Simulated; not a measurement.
CH₆BGeNSi, SMILES B[SiH]([GeH3])C#N, energies of removing a hydrogen

With the program, Python API.

Typed at the interpreter:
```pycon
>>> from dataclasses import dataclass
>>> import dft as az
>>> @dataclass
... class Options:
...     basis: str = 'def2-SVPD'
...     xc: str = 'HF'
...
>>> cfg = Options()
>>> def single_point(molecule, charge=0, unpaired=0):
...     calc = (
...         molecule.calculation()
...         .basis(gaussian=cfg.basis)
...         .functional(cfg.xc)
...     )
...     if charge:
...         calc = calc.charge(charge)
...     if unpaired:
...         calc = calc.spin('collinear', total=unpaired)
...     return calc.run().report['free_energy_ev']
...
>>> def without(molecule, index):
...     rest = az.Crystal.molecule()
...     for i, site in enumerate(molecule.cartesian_sites):
...         if i != index:
...             rest = rest.atom(site.symbol, site.position_ang)
...     return rest
...
>>> molecule = (
...     az.Crystal.molecule()
...     .atom('B', [-0.7839, 1.4597, 0.9311])
...     .atom('Si', [-0.6999, -0.1479, -0.0911])
...     .atom('Ge', [1.2954, -1.159, 0.3617])
...     .atom('C', [-0.7153, 0.2353, -1.8688])
...     .atom('N', [-0.8463, 0.453, -3.0141])
...     .atom('H', [-1.8903, 2.0427, 0.972])
...     .atom('H', [0.134, 2.2223, 0.929])
...     .atom('H', [-1.7584, -1.0277, 0.2774])
...     .atom('H', [1.4125, -1.4576, 1.9334])
...     .atom('H', [2.4845, -0.2024, 0.0056])
...     .atom('H', [1.433, -2.4753, -0.4155])
... )
>>> whole = single_point(molecule, 0)
>>> hydrogen = single_point(az.Crystal.molecule().atom('H', (0, 0, 0)), 0, 1)
>>> print(f'E(molecule) = {whole:.5f} eV, E(H) = {hydrogen:.5f} eV')
E(molecule) = -67600.87206 eV, E(H) = -13.58606 eV
>>> for index in [6, 7, 10]:
...     radical = single_point(without(molecule, index), 0, 1)
...     print(f'H{index}: homolysis {96.485332 * (radical + hydrogen - whole):.1f} kJ/mol')
...     anion = single_point(without(molecule, index), -1)
...     print(f'H{index}: loss of a proton {96.485332 * (anion - whole):.1f} kJ/mol')
...
H6: homolysis 333.4 kJ/mol
H6: loss of a proton 1644.6 kJ/mol
H7: homolysis 288.4 kJ/mol
H7: loss of a proton 1511.1 kJ/mol
H10: homolysis 278.9 kJ/mol
H10: loss of a proton 1536.2 kJ/mol
```

Caveats:
- These settings explore the input space; basis and method may be short of convergence.
- The geometry is a force-field or estimated start, not a minimum of this method, and the basis set is short of its limit. All parts are taken at fixed geometry, without zero-point energy.
- The expectation value of S² is noticeably off S(S+1) in at least one run, so that state is spin-contaminated.
- Hartree-Fock leaves correlation out, so bond, atomisation and ionisation energies come out well too low.
- Run time: 2.2 min on 1 thread of Arm Neoverse V2, on a shared host, peak memory 0.92 GiB.
